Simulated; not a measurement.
# ClH2NSi: interaction energy of a dimer with the counterpoise correction from a Python script

How strongly do two molecules of ClH2NSi bind, and how much of that is basis error? The task is the interaction energy of a dimer with the counterpoise correction, for ClH2NSi. SMILES: N[Si]Cl.

Program: the Python package of the program. Level of theory: MP2/def2-SVP. These are calculated values, not measurements.

## (1) The structure

Bond lengths: N1–Si2 1.654 Å, Si2–Cl3 2.052 Å, N1–H4 0.991 Å, N1–H5 1.013 Å. Angles: N1–Si2–Cl3 105.1°, Si2–N1–H4 111.1°, Si2–N1–H5 114.3°, H4–N1–H5 101.5°.

No structure file is read: the coordinates are typed or built in the script.

## (2) The code

clh2nsi.py reads:

```python
# -*- coding: utf-8 -*-
import dft as az

FIRST = [
    ("N", (0.0148, 0.8485, -0.112)),
    ("Si", (0.4043, -0.1929, 1.1131)),
    ("Cl", (0.0162, -2.0643, 0.3671)),
    ("H", (-0.9326, 0.7423, -0.3836)),
    ("H", (0.4971, 0.6663, -0.9845)),
]
SECOND = [
    ("N", (-4.0841, 0.5694, 1.4137)),
    ("Si", (-2.9374, 0.7839, 2.5868)),
    ("Cl", (-3.5133, 2.4763, 3.5935)),
    ("H", (-4.138, 1.3598, 0.818)),
    ("H", (-5.0338, 0.5139, 1.7629)),
]

def energy(atoms, ghosts=()):
    molecule = az.Crystal.molecule()
    for symbol, xyz in atoms:
        molecule = molecule.atom(symbol, xyz)
    calc = (
        molecule.calculation()
        .basis(gaussian="def2-SVP")
        .correlation("mp2")
    )
    deck = calc.input()
    if ghosts:
        deck = deck.set(az.key.basis.gaussian.ghost_atoms, [{"symbol": s, "position_ang": list(xyz)} for s, xyz in ghosts])
    return az.Session.from_dict(deck).plan().execute().report["free_energy_ev"]

both = energy(FIRST + SECOND)
alone = energy(FIRST) + energy(SECOND)
ghosted = energy(FIRST, SECOND) + energy(SECOND, FIRST)
print(f"dimer {both:.6f} eV")
print(f"interaction, uncorrected   {(both - alone):8.3f} eV")
print(f"interaction, counterpoise  {(both - ghosted):8.3f} eV")
print(f"basis-set superposition    {(alone - ghosted):8.3f} eV")
```

## (3) Running it

Started as:

```console
python clh2nsi.py
```

The program printed:

```text
dimer -43764.838475 eV
interaction, uncorrected     -0.080 eV
interaction, counterpoise    -0.016 eV
basis-set superposition       0.064 eV
```

Run time: 7.4 s. Hardware: 1 thread of Arm Neoverse V2, shared host; peak memory 0.35 GiB.

## (4) The runs side by side

One row for each of the 5 runs:

```tsv
run	system	ghost atoms	energy (eV)	iterations in all	CPU time (s)
1	Cl2H4N2Si2	not set	-43764.8385	20	3.8
2	ClH2NSi	not set	-21882.3793	15	0.34
3	ClH2NSi	not set	-21882.3792	15	0.33
4	ClH2NSi	a list of 5	-21882.4081	18	1.3
5	ClH2NSi	a list of 5	-21882.4141	18	1.2
```

Totals carry meaning only in balanced differences at one level of theory.

## (5) Outcome

| quantity | value |
| --- | --- |
| interaction energy, uncorrected | -0.080 eV |
| interaction energy, counterpoise | -0.016 eV |
| runs compared | 5 |

In words: The counterpoise correction takes away 80 % of the apparent binding. Uncorrected it is -0.080 eV, with the counterpoise correction -0.016 eV; the difference, 0.06 eV, is the superposition error. The dimer is a generated trial pose of unrelaxed monomers, not a minimum, so the figure is no binding energy, and the basis set is small.
